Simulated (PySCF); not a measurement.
# RhS₂⁻: structure of the singlet

Method: PBE0, basis Rh def2-SVPD with ECP28, S def2-SVPD, scalar-relativistic core potentials, no spin–orbit coupling, density fitting; program: PySCF 2.14.0.

## 1. Starting geometry

3 atoms, charge -1, spin multiplicity 1.

Bond lengths: Rh1–S2 2.348 Å, S2–S3 2.047 Å. Angles: Rh1–S2–S3 119.9°.

```xyz
3
charge -1 multiplicity 1
Rh    0.0000    0.0000    0.0000
S     0.0000    0.0000    2.3484
S     1.7748    0.0000    3.3684
```

## 2. The SCF at the typed geometry

The steps below are one call of a driver around PySCF. For each, scf.py gives the equivalent set-up of the SCF; relaxations use the driver's own optimiser. After this first run the driver tries any further starts and a stability analysis.

The input, scf.py:

```python
from pyscf import gto, scf, dft
mol = gto.M(atom='''
Rh     0.000000     0.000000     0.000000
S      0.000000     0.000000     2.348400
S      1.774800     0.000000     3.368400''',
    basis={'Rh': 'def2-SVPD', 'S': 'def2-SVPD'},
    ecp={'Rh': 'def2-SVPD'},
    charge=-1, spin=0)
mf = dft.RKS(mol, xc='PBE0')
mf.grids.atom_grid = (50, 194)
aux = {'Rh': 'def2-universal-JKFIT', 'S': 'def2-universal-JKFIT'}
mf = mf.density_fit(auxbasis=aux)
mf.conv_tol = 1e-08
mf.diis_space = 10
mf.max_cycle = 60
mf.init_guess = 'minao'
mf.verbose = 4
mf.kernel()
```

Launch:

```
OMP_NUM_THREADS=2 python axn.py task.json out
```

**Question.** How long does this step take on 2 threads of Arm Neoverse V1, shared host?

About 12 s, with a peak of 0.36 GiB.
